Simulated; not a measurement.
# SnC2: from a guess to a relaxed structure, part 2 of 2

The task: take a trial cell of SnC2 to zero force and stress.

DFT PBE, scalar-relativistic, plane waves, PAW. Earlier steps stand in the parts before.

**4. Final relaxation**

The end of the coarse run is made exact in the group found at a tolerance of 0.06 Å and reduced to its primitive cell.

input.yaml reads:

```yaml
crystal:
  lattice:
    - [2.6873515897, 0.0, 0.0]
    - [-1.3436757948, 2.3273147456, 0.0]
    - [0.0, 0.0, 8.1574009381]
  atoms:
    - { symbol: Sn, position: [0.0, 0.0, 0.0] }
    - { symbol: C, position: [0.3333333333, 0.6666666667, 0.5] }
    - { symbol: C, position: [0.6666666667, 0.3333333333, 0.5] }
basis:
  ecutwfc: 420
kpoints:
  mp_grid: { grid: [18, 18, 6] }
hamiltonian:
  xc: pbe
scf:
  occupations: { method: gaussian, width: 0.1 }
output:
  forces: true
  stress: true
  eigenvalues: true
relax:
  adjacent_minimum: "off"
  f_tol: 0.01
  max_steps: 80
  cell: { stress_tol: 0.05 }
```

Run with:

```
dft run input.yaml --threads 1 --pin off --max-ram 2560MiB --backend cpu --events-out ev --progress --plain --runs-dir out
```

The log of the run:

```text
Warning: RAYON_NUM_THREADS=1 ignored (pool sized by the plan → 1); use --threads N
Engine: dft, aarch64-unknown-linux-gnu
Pseudopotentials: kind: paw
Pseudopotential: Sn, paw, valence charge 14, recommended cutoff 420 eV (normal), Sn.paw
Pseudopotential: C, paw, valence charge 4, recommended cutoff 420 eV (normal), C.paw
Functional definition: PBE
  parameter kappa = 0.804
  parameter beta = 0.06672455060314922
  exchange = pbe_x(kappa = kappa, mu = beta*pi^2/3)
  correlation = pbe_c(beta = beta)
Crystal: 3 atoms, lattice volume = 51.019 Å³
Basis set: ecut = 420 eV, 1017 PW (Γ), exchange–correlation on 36×36×120 points (8 copies of the dense FFT grid, shifted against one another)
Bands: 15, of which v1, the nominal top of the filled ones, is band 11 counted from 1 (10 counted from 0)
Symmetry: 24 space group operations
Space group: P6/mmm (ITA 191), of the structure as read, at distance tolerance 3.7e-5 Å
k-points: 148 of 1944
Non-local potential: Sn, projectors of the file, l = 0: 2, l = 1: 2, l = 2: 2, l = 3: 2
Non-local potential: C, projectors of the file, l = 0: 2, l = 1: 2, l = 2: 1
PAW form: soft (Blöchl's): semilocal exchange-correlation on the pseudo side does not see the compensation charge
PAW one-centre angular grid: Sn, 590 points (default); XC on 64 Gauss nodes
PAW one-centre angular grid: C, 110 points (default); XC on 64 Gauss nodes
Initial density: superposition of atomic densities (neutral atoms: chi_scale 0, normalization atom), corrected by the library's trained network
Initial wavefunctions: pseudopotential atomic-orbital guess
Functional: x = pbe(κ = 0.804, μ = 0.2195149727645171), c = pbe(β = 0.06672455060314922)
SCF iter   1: F=—  HF=-6523.512166 eV  |F-HF|=—  |Δ(HF+E_count)|=         —  Δρ=5.99e-3  dr2=9.88e-2  ethr=1.77e-3  ⟨swp⟩=5.8  Hψ=13283  notcnv=0
preconditioner: auto → LDOS  [metal: Δε(μ)=0.052 eV  Ē_g=18.455 eV  σ=0.100 eV  W_gap=0.28  n_scr=6 (ndim 8)  ℏωp=24.4 eV  f_vac=0.113  D(μ)=0.78/eV (n_scr^D=4)  β→1.0]
SCF iter   2: F=—  HF=-6523.490712 eV  |F-HF|=—  |Δ(HF+E_count)|=   2.15e-2  Δρ=1.95e-3  dr2=1.55e-2  ethr=4.49e-4  ⟨swp⟩=1.8  Hψ=3568  notcnv=0  defer=3
SCF iter   3: F=—  HF=-6523.486540 eV  |F-HF|=—  |Δ(HF+E_count)|=   4.17e-3  Δρ=1.31e-3  dr2=7.15e-3  ethr=7.05e-5  ⟨swp⟩=2.0  Hψ=2917  notcnv=0  defer=3
SCF iter   4: F=—  HF=-6523.485900 eV  |F-HF|=—  |Δ(HF+E_count)|=   6.41e-4  Δρ=4.06e-4  dr2=5.70e-4  ethr=3.25e-5  ⟨swp⟩=1.0  Hψ=3361  notcnv=0  defer=2
SCF iter   5: F=—  HF=-6523.485864 eV  |F-HF|=—  |Δ(HF+E_count)|=   3.52e-5  Δρ=2.56e-4  dr2=2.61e-4  ethr=2.59e-6  ⟨swp⟩=1.0  Hψ=2222  notcnv=0  defer=2
SCF iter   6: F=—  HF=-6523.485838 eV  |F-HF|=—  |Δ(HF+E_count)|=   2.68e-5  Δρ=8.79e-5  dr2=3.12e-5  ethr=1.19e-6  ⟨swp⟩=1.0  Hψ=2214  notcnv=0  defer=2
SCF iter   7: F=—  HF=-6523.485831 eV  |F-HF|=—  |Δ(HF+E_count)|=   6.59e-6  Δρ=6.56e-6  dr2=1.37e-7  ethr=1.42e-7  ⟨swp⟩=1.1  Hψ=2222  notcnv=0  defer=2
SCF iter   8: F=-6523.485831 eV  HF=-6523.485831 eV  |F-HF|=2.50e-8  |Δ(HF+E_count)|=   1.25e-8  Δρ=2.77e-6  dr2=2.67e-8  ethr=4.55e-10  ⟨swp⟩=5.8  Hψ=8456  notcnv=0
SCF 1 converged in 8 iterations: F = -6523.485831 eV  dr2 = 2.67e-8
relax step   1: F+E_penalty+E_count = -6523.48583091 eV  Δ(F+E_penalty+E_count) = +0.000e0 eV  max|allowed force component| = 5.921e-16 eV/Å  Δτ_max = 0.0000 Å  P = -0.314 GPa  Ω = 51.019 Å³  (8 SCF iters, dr2 threshold 1.00e-7 eV, accepted)
Crystal: 3 atoms, lattice volume = 51.802 Å³
Basis set: ecut = 420 eV, 1041 PW (Γ), exchange–correlation on 36×36×120 points (8 copies of the dense FFT grid, shifted against one another)
Initial density: handed on by an earlier stage of this run
Initial wavefunctions: those handed on with the density
iter 1 solved again at ethr=5.13e-6 eV; its pass at ethr=3.10e-3 eV (dr2=1.13e-3 eV) is discarded
SCF iter   1: F=—  HF=-6523.488913 eV  |F-HF|=—  |Δ(HF+E_count)|=         —  Δρ=7.89e-4  dr2=1.10e-3  ethr=5.13e-6  ⟨swp⟩=2.0  Hψ=17516  notcnv=0
preconditioner: auto → LDOS  [metal: Δε(μ)=0.051 eV  Ē_g=18.322 eV  σ=0.100 eV  W_gap=0.28  n_scr=6 (ndim 8)  ℏωp=24.2 eV  f_vac=0.119  D(μ)=1.23/eV (n_scr^D=4)  β→1.0]
SCF iter   2: F=—  HF=-6523.488876 eV  |F-HF|=—  |Δ(HF+E_count)|=   3.63e-5  Δρ=1.56e-4  dr2=2.45e-5  ethr=5.00e-6  ⟨swp⟩=1.5  Hψ=2335  notcnv=0
SCF iter   3: F=—  HF=-6523.488885 eV  |F-HF|=—  |Δ(HF+E_count)|=   8.93e-6  Δρ=5.46e-5  dr2=2.33e-6  ethr=1.11e-7  ⟨swp⟩=2.8  Hψ=3878  notcnv=0
SCF iter   4: F=-6523.488885 eV  HF=-6523.488885 eV  |F-HF|=1.39e-7  |Δ(HF+E_count)|=   4.77e-7  Δρ=2.05e-5  dr2=1.86e-7  ethr=1.36e-9  ⟨swp⟩=7.1  Hψ=11831  notcnv=0
SCF 2 converged in 4 iterations: F = -6523.488885 eV  dr2 = 1.86e-7
relax step   2: F+E_penalty+E_count = -6523.48888467 eV  Δ(F+E_penalty+E_count) = -3.054e-3 eV  max|allowed force component| = 2.186e-16 eV/Å  Δτ_max = 0.0000 Å  P = +0.123 GPa  Ω = 51.802 Å³  energy of the carried Pulay correction = -1.159e-3 eV  (4 SCF iters, dr2 threshold 3.00e-7 eV, accepted)
Crystal: 3 atoms, lattice volume = 53.324 Å³
Basis set: ecut = 420 eV, 1067 PW (Γ), exchange–correlation on 36×36×120 points (8 copies of the dense FFT grid, shifted against one another)
iter 1 solved again at ethr=2.29e-5 eV; its pass at ethr=3.10e-3 eV (dr2=5.04e-3 eV) is discarded
SCF iter   1: F=—  HF=-6523.490063 eV  |F-HF|=—  |Δ(HF+E_count)|=         —  Δρ=1.53e-3  dr2=4.96e-3  ethr=2.29e-5  ⟨swp⟩=1.6  Hψ=17807  notcnv=0
preconditioner: auto → LDOS  [metal: Δε(μ)=0.066 eV  Ē_g=18.294 eV  σ=0.100 eV  W_gap=0.36  n_scr=6 (ndim 8)  ℏωp=23.9 eV  f_vac=0.160  D(μ)=1.30/eV (n_scr^D=4)  β→1.0]
SCF iter   2: F=—  HF=-6523.489537 eV  |F-HF|=—  |Δ(HF+E_count)|=   5.27e-4  Δρ=4.20e-4  dr2=2.36e-4  ethr=2.26e-5  ⟨swp⟩=2.0  Hψ=2764  notcnv=0
SCF iter   3: F=—  HF=-6523.489569 eV  |F-HF|=—  |Δ(HF+E_count)|=   3.22e-5  Δρ=1.15e-4  dr2=1.33e-5  ethr=1.07e-6  ⟨swp⟩=2.2  Hψ=2725  notcnv=0
SCF iter   4: F=—  HF=-6523.489566 eV  |F-HF|=—  |Δ(HF+E_count)|=   2.88e-6  Δρ=3.72e-5  dr2=4.97e-7  ethr=6.02e-8  ⟨swp⟩=2.0  Hψ=3834  notcnv=0
SCF iter   5: F=-6523.489566 eV  HF=-6523.489566 eV  |F-HF|=3.78e-8  |Δ(HF+E_count)|=   7.19e-8  Δρ=9.81e-6  dr2=1.02e-7  ethr=1.36e-9  ⟨swp⟩=6.5  Hψ=11146  notcnv=0
SCF 3 converged in 5 iterations: F = -6523.489566 eV  dr2 = 1.02e-7
relax step   3: F+E_penalty+E_count = -6523.48956576 eV  Δ(F+E_penalty+E_count) = -6.811e-4 eV  max|allowed force component| = 4.441e-16 eV/Å  Δτ_max = 0.0000 Å  P = +0.137 GPa  Ω = 53.324 Å³  energy of the carried Pulay correction = -3.377e-3 eV  (5 SCF iters, dr2 threshold 3.00e-7 eV, accepted)
[... from here on, the SCF cycles and remarks between the steps are left out ...]
relax step   4: F+E_penalty+E_count = -6523.48917470 eV  Δ(F+E_penalty+E_count) = +3.911e-4 eV  max|allowed force component| = 2.841e-16 eV/Å  Δτ_max = 0.0000 Å  P = +0.024 GPa  Ω = 53.674 Å³  energy of the carried Pulay correction = -3.880e-3 eV  (4 SCF iters, dr2 threshold 6.45e-8 eV, accepted)
relax step   5: F+E_penalty+E_count = -6523.49553620 eV  Δ(F+E_penalty+E_count) = -6.361e-3 eV  max|allowed force component| = 5.181e-16 eV/Å  Δτ_max = 0.0000 Å  P = +0.165 GPa  Ω = 53.674 Å³  stress off target by 3.16e-1 GPa  SCF on the basis re-selected at this cell (its energy is not comparable with the rows above)  (6 SCF iters)
relax step   6: F+E_penalty+E_count = -6523.49547457 eV  Δ(F+E_penalty+E_count) = +6.163e-5 eV  max|allowed force component| = 1.382e-15 eV/Å  Δτ_max = 0.0000 Å  P = +0.075 GPa  Ω = 54.682 Å³  energy of the carried Pulay correction = -1.556e-3 eV  (4 SCF iters, dr2 threshold 2.50e-7 eV, accepted)
relax step   7: F+E_penalty+E_count = -6523.49421158 eV  Δ(F+E_penalty+E_count) = +1.263e-3 eV  max|allowed force component| = 6.538e-16 eV/Å  Δτ_max = 0.0000 Å  P = -0.002 GPa  Ω = 55.780 Å³  energy of the carried Pulay correction = -3.405e-3 eV  (6 SCF iters, dr2 threshold 6.83e-8 eV, accepted)
relax step   8: F+E_penalty+E_count = -6523.49836720 eV  Δ(F+E_penalty+E_count) = -4.156e-3 eV  max|allowed force component| = 7.155e-16 eV/Å  Δτ_max = 0.0000 Å  P = +0.032 GPa  Ω = 55.780 Å³  stress off target by 1.34e-1 GPa  SCF on the basis re-selected at this cell (its energy is not comparable with the rows above)  (6 SCF iters)
relax step   9: F+E_penalty+E_count = -6523.49753077 eV  Δ(F+E_penalty+E_count) = +8.364e-4 eV  max|allowed force component| = 3.384e-16 eV/Å  Δτ_max = 0.0000 Å  P = +0.014 GPa  Ω = 56.701 Å³  energy of the carried Pulay correction = -1.347e-3 eV  (6 SCF iters, dr2 threshold 4.49e-8 eV, accepted)
relax step  10: F+E_penalty+E_count = -6523.49689525 eV  Δ(F+E_penalty+E_count) = +6.355e-4 eV  max|allowed force component| = 7.401e-16 eV/Å  Δτ_max = 0.0000 Å  P = +0.001 GPa  Ω = 57.144 Å³  energy of the carried Pulay correction = -2.043e-3 eV  (7 SCF iters, accepted)
relax step  11: F+E_penalty+E_count = -6523.49916500 eV  Δ(F+E_penalty+E_count) = -2.270e-3 eV  max|allowed force component| = 9.375e-16 eV/Å  Δτ_max = 0.0000 Å  P = +0.008 GPa  Ω = 57.144 Å³  stress off target by 5.62e-2 GPa  SCF on the basis re-selected at this cell (its energy is not comparable with the rows above)  (5 SCF iters)
relax step  12: F+E_penalty+E_count = -6523.49850252 eV  Δ(F+E_penalty+E_count) = +6.625e-4 eV  max|allowed force component| = 2.196e-16 eV/Å  Δτ_max = 0.0000 Å  P = +0.002 GPa  Ω = 57.716 Å³  energy of the carried Pulay correction = -7.837e-4 eV  (6 SCF iters, dr2 threshold 7.89e-9 eV, accepted)
relax step  13: F+E_penalty+E_count = -6523.49830269 eV  Δ(F+E_penalty+E_count) = +1.998e-4 eV  max|allowed force component| = 3.454e-16 eV/Å  Δτ_max = 0.0000 Å  P = +0.000 GPa  Ω = 57.860 Å³  energy of the carried Pulay correction = -9.885e-4 eV  (6 SCF iters, accepted)
iter 1 solved again at ethr=1.09e-7 eV; its pass at ethr=3.10e-3 eV (dr2=2.40e-5 eV) is discarded
SCF iter   1: F=—  HF=-6523.499323 eV  |F-HF|=—  |Δ(HF+E_count)|=         —  Δρ=5.33e-5  dr2=2.76e-7  ethr=1.09e-7  ⟨swp⟩=3.5  Hψ=19930  notcnv=0
preconditioner: auto → LDOS  [metal: Δε(μ)=0.032 eV  Ē_g=18.241 eV  σ=0.100 eV  W_gap=0.17  n_scr=6 (ndim 8)  ℏωp=22.9 eV  f_vac=0.223  D(μ)=1.11/eV (n_scr^D=4)  β→1.0]
SCF iter   2: F=—  HF=-6523.499342 eV  |F-HF|=—  |Δ(HF+E_count)|=   1.90e-5  Δρ=7.61e-6  dr2=3.56e-8  ethr=1.26e-9  ⟨swp⟩=2.7  Hψ=3926  notcnv=0
SCF iter   3: F=—  HF=-6523.499342 eV  |F-HF|=—  |Δ(HF+E_count)|=   9.48e-9  Δρ=1.49e-6  dr2=6.85e-10  ethr=1.62e-10  ⟨swp⟩=2.2  Hψ=3816  notcnv=0
SCF iter   4: F=—  HF=-6523.499342 eV  |F-HF|=—  |Δ(HF+E_count)|=  4.10e-10  Δρ=3.60e-7  dr2=9.65e-11  ethr=3.11e-12  ⟨swp⟩=2.0  Hψ=3856  notcnv=0
SCF iter   5: F=-6523.499342 eV  HF=-6523.499342 eV  |F-HF|=9.09e-13  |Δ(HF+E_count)|=  2.64e-11  Δρ=7.34e-8  dr2=9.89e-12  ethr=1.00e-12  ⟨swp⟩=7.4  Hψ=11525  notcnv=0
SCF 14 converged in 5 iterations: F = -6523.499342 eV  dr2 = 9.89e-12
relax step  14: F+E_penalty+E_count = -6523.49934219 eV  Δ(F+E_penalty+E_count) = -1.040e-3 eV  max|allowed force component| = 4.194e-16 eV/Å  Δτ_max = 0.0000 Å  P = +0.003 GPa  Ω = 57.860 Å³  stress off target by 2.62e-2 GPa  SCF on the basis re-selected at this cell (its energy is not comparable with the rows above)  (5 SCF iters)
basis re-selected at this cell: Δ(F+E_penalty+E_count) = -1.040e-3 eV, ΔP = +0.003 GPa vs the last step (what re-selecting the basis moved, of the pressure what is left beyond the Pulay correction that the steps carried, after the strain that the cell walked since its last selection, with what the two solves' SCF thresholds leave and, on support functions, any second-order correction that the steps lacked; it is no measure of the basis error at this ecutwfc). This SCF's stress stands 2.62e-2 GPa from its target on what of the cell is left free (relax.cell.stress_tol is 5.00e-2 GPa) and its largest allowed force component is 4.19e-16 eV/Å (relax.f_tol is 1.00e-2 eV/Å): within both
SCF converged after 5 iterations
Free energy (F): -6523.499342 eV
Harris-Foulkes:  -6523.499342 eV  (|F-HF|=9.09e-13)
Internal energy: -6523.493790 eV  (E = F + TS)
E sigma→0 (E₀):  -6523.496566 eV
Entropy (-TS):   -0.005552 eV (-1.851 meV/atom)
Fermi energy:    6.493938 eV
--- Per-component energies (eV) ---
  E_band       = -169.152915
  E_kinetic    = 360.864255
  E_local      = -2118.982030  (includes V_loc(G=0)·N_el)
  E_nonlocal   = 19.909662
  E_hartree    = 1074.312109
  E_xc         = -477.330871
  E_vxc        = -213.265099  (∫ρ·V_xc dr)
  E_paw        = -4333.250972  (= ΣΔE_a)
  E_vpaw       = -366.303765  (= ΣTr[D̂ρ^β])
  E_aug_tail   = 0.000013  (compensation charges beyond the density's cutoff)
  E_ewald      = -1049.015955
  E_smearing   = -0.005552  (= −TS)
  E_closure    = -0.000000  (closes the sum)
  Σ components = -6523.499342   (vs F -6523.499342, Δ=0.00e0)
--- Forces (eV/Å), atoms counted from 1 ---
  atom   1  Sn     0.00000000     0.00000000     0.00000000
  atom   2  C      0.00000000    -0.00000000    -0.00000000
  atom   3  C     -0.00000000     0.00000000     0.00000000
  max |Σ_I F_I| component: 2.96e-16 eV/Å
--- Stress (GPa, compression-positive) ---
       -0.008560       0.000000       0.000000
        0.000000      -0.008560      -0.000000
        0.000000      -0.000000       0.026224
  P = ⅓ Tr σ = 0.0030 GPa (0.030 kbar)
--- Band table (eV; the first three rows and the last of 148) ---
  k-point 0: bands = ["-16.0091", "-15.8836", "-15.8836", "-15.1810", "-15.1810", "-11.6511", "-6.3964", "-0.1953", "2.4229", "2.8791", "2.8791", "8.9114", "12.7369", "12.7369", "12.8932"]
  k-point 1: bands = ["-16.0091", "-15.8836", "-15.8836", "-15.1810", "-15.1810", "-11.6511", "-6.3967", "-0.1874", "2.3996", "2.8790", "2.8790", "9.0689", "12.3885", "12.7370", "12.7370"]
  k-point 2: bands = ["-16.0091", "-15.8836", "-15.8836", "-15.1810", "-15.1810", "-11.6511", "-6.3971", "-0.1706", "2.3531", "2.8788", "2.8788", "9.4879", "11.5150", "12.7369", "12.7369"]
  k-point 147: bands = ["-15.5727", "-15.5727", "-15.5683", "-15.5683", "-15.2320", "-5.9094", "-5.9094", "-2.9004", "4.0254", "4.0254", "4.0756", "5.9154", "5.9154", "10.5543", "13.5953"]
--- Relaxed structure (10 steps of the walk, 10 accepted, 4 SCFs on fresh bases) ---
  F+E_penalty+E_count = -6523.49934219 eV   max|allowed force component| = 4.194e-16 eV/Å   (the final SCF, on the basis selected at the relaxed cell)
  cell:  # Å, volume = 57.8601 Å³
    - [2.6829585715830113, -2.8820334045956855e-11, -7.274556214838408e-29]
    - [-1.3414792857665465, 2.323510280306508, 5.864184919441282e-18]
    - [-2.2591611743041137e-32, 2.055437823929192e-17, 9.281560137177609]
  atoms:
    - { symbol: Sn, position: [3.1213502395466873e-32, 3.3101323286842665e-33, 3.844415580777637e-50] }
    - { symbol: C, position: [0.3333333333333333, 0.6666666666666666, 0.5] }
    - { symbol: C, position: [0.6666666666666667, 0.3333333333333333, 0.5] }
```

Wall time 1.7 min (1 thread of Arm Neoverse V1, shared host); peak memory 0.44 GiB.

Step by step:

```csv
step,E - E(step 1) (eV/cell),largest force component (eV/Å),pressure (GPa),volume (Å³)
1,0.0000,0.0000,-0.31,51.02
2,-0.0031,0.0000,0.12,51.80
3,-0.0037,0.0000,0.14,53.32
4,-0.0033,0.0000,0.02,53.67
5,-0.0097,0.0000,0.17,53.67
6,-0.0096,0.0000,0.08,54.68
7,-0.0084,0.0000,0.00,55.78
8,-0.0125,0.0000,0.03,55.78
9,-0.0117,0.0000,0.01,56.70
10,-0.0111,0.0000,0.00,57.14
11,-0.0133,0.0000,0.01,57.14
12,-0.0127,0.0000,0.00,57.72
13,-0.0125,0.0000,0.00,57.86
14,-0.0135,0.0000,0.00,57.86
```

Step 1 is the start. Steps 5, 8, 11, 14 each repeat the geometry before them on a plane-wave basis chosen anew, so the energy can jump there without any move. The walk judges its steps with a correction for the finite basis (Pulay term) that this column leaves out, so accepted steps can climb here and lower ones be refused.

|  | before | after | change |
| --- | --- | --- | --- |
| a (Å) | 2.687 | 2.683 | -0.2 % |
| b (Å) | 2.687 | 2.683 | -0.2 % |
| c (Å) | 8.157 | 9.282 | +13.8 % |
| volume (Å³/atom) | 17.01 | 19.29 | +13.4 % |
| shortest distance (Å) | 1.552 | 1.549 | -0.2 % |
| space group (0.01 Å) | P6/mmm | P6/mmm | same |

The end holds layers, chains or molecules that no bond joins, and this functional has no dispersion term, so the space between them comes out too large.

The run keeps the 24 symmetry operations of the start, so it could not have lowered the symmetry.

**5. Relaxation repeated from the relaxed cell**

Changes to input.yaml since step 4:

```diff
@@ -2,5 +2,5 @@
   lattice:
-    - [2.6873515897, 0.0, 0.0]
-    - [-1.3436757948, 2.3273147456, 0.0]
-    - [0.0, 0.0, 8.1574009381]
+    - [2.6829585716, 0.0, 0.0]
+    - [-1.3414792858, 2.3235102803, 0.0]
+    - [0.0, 0.0, 9.2815601372]
   atoms:
```

Run with:

```
dft run input.yaml --threads 1 --pin off --max-ram 2560MiB --backend cpu --events-out ev --progress --plain --runs-dir out
```

The log of the run, cut to the lines that bear on the results:

```text
Warning: RAYON_NUM_THREADS=1 ignored (pool sized by the plan → 1); use --threads N
[...]
Pseudopotentials: kind: paw
Pseudopotential: Sn, paw, valence charge 14, recommended cutoff 420 eV (normal), Sn.paw
Pseudopotential: C, paw, valence charge 4, recommended cutoff 420 eV (normal), C.paw
Functional definition: PBE
[...]
Crystal: 3 atoms, lattice volume = 57.860 Å³
Basis set: ecut = 420 eV, 1141 PW (Γ), exchange–correlation on 36×36×128 points (8 copies of the dense FFT grid, shifted against one another)
Bands: 15, of which v1, the nominal top of the filled ones, is band 11 counted from 1 (10 counted from 0)
Symmetry: 24 space group operations
Space group: P6/mmm (ITA 191), of the structure as read, at distance tolerance 3.9e-5 Å
k-points: 148 of 1944
[...]
SCF iter   1: F=—  HF=-6523.501018 eV  |F-HF|=—  |Δ(HF+E_count)|=         —  Δρ=3.27e-3  dr2=1.08e-2  ethr=1.77e-3  ⟨swp⟩=6.1  Hψ=13426  notcnv=0
[...]
--- Stress (GPa, compression-positive) ---
       -0.008569      -0.000000       0.000000
        0.000000      -0.008569       0.000000
        0.000000       0.000000       0.026216
  P = ⅓ Tr σ = 0.0030 GPa (0.030 kbar)
--- Band table (eV; the first three rows and the last of 148) ---
  k-point 0: bands = ["-16.0091", "-15.8836", "-15.8836", "-15.1810", "-15.1810", "-11.6511", "-6.3964", "-0.1953", "2.4229", "2.8790", "2.8790", "8.9114", "12.7369", "12.7369", "12.8932"]
[...]
--- Relaxed structure (1 steps of the walk, 1 accepted, 1 SCFs on fresh bases) ---
  F+E_penalty+E_count = -6523.49934219 eV   max|allowed force component| = 1.480e-16 eV/Å   (the final SCF, on the basis selected at the relaxed cell)
  cell:  # Å, volume = 57.8601 Å³
    - [2.6829585715960675, 0.0, 0.0]
    - [-1.3414792857980338, 2.323510280303405, 0.0]
    - [0.0, 0.0, 9.2815601372]
  atoms:
    - { symbol: Sn, position: [0.0, 0.0, 0.0] }
    - { symbol: C, position: [0.3333333333333333, 0.6666666666666666, 0.49999999999999994] }
    - { symbol: C, position: [0.6666666666666666, 0.3333333333333333, 0.49999999999999994] }
```

Run time: 16 s. Hardware: 1 thread of Arm Neoverse V1, shared host; peak memory 0.4 GiB.

The steps of the relaxation:

| step | energy from step 1 (eV/cell) | largest force component (eV/Å) | pressure (GPa) | volume (Å³) |
| --- | --- | --- | --- | --- |
| 1 | 0.0000 | 0.0000 | 0.00 | 57.86 |
| 2 | 0.0000 | 0.0000 | 0.00 | 57.86 |

Step 1 is the start. Step 2 repeats the geometry before it on a plane-wave basis chosen anew for that cell, so its energy need not be comparable with the rows above.

|  | before | after | change |
| --- | --- | --- | --- |
| a (Å) | 2.683 | 2.683 | 0.0 % |
| b (Å) | 2.683 | 2.683 | 0.0 % |
| c (Å) | 9.282 | 9.282 | 0.0 % |
| volume (Å³/atom) | 19.29 | 19.29 | 0.0 % |
| shortest distance (Å) | 1.549 | 1.549 | 0.0 % |
| space group (0.01 Å) | P6/mmm | P6/mmm | same |

The run keeps the 24 symmetry operations of the start, so it could not have lowered the symmetry.

**6. What came out**

This closing draws on all 2 parts. Changes of volume or cell count from the first structure of part 1.

| quantity | value |
| --- | --- |
| symmetry at the end (tolerance 0.05 Å) | space group P6/mmm (No. 191) |
| conventional cell | a = 2.683 Å, b = 2.683 Å, c = 9.282 Å, α = 90.00°, β = 90.00°, γ = 120.00° |
| volume | 19.29 Å³/atom |
| energy over the elements, grey Sn | +0.87 eV/atom |
| gap on the mesh | none (metal) |

What this shows: The space group P6/mmm (No. 191) is kept, and the volume per atom grows by 24.5 % from the first guess. The formation energy is positive, so the separate elements lie lower. No finished test with a distortion of lower symmetry is shown, so the end may be a saddle point. Layers here are held mostly by dispersion, which this level lacks, so their spacing and the stiffness across them are unreliable there.
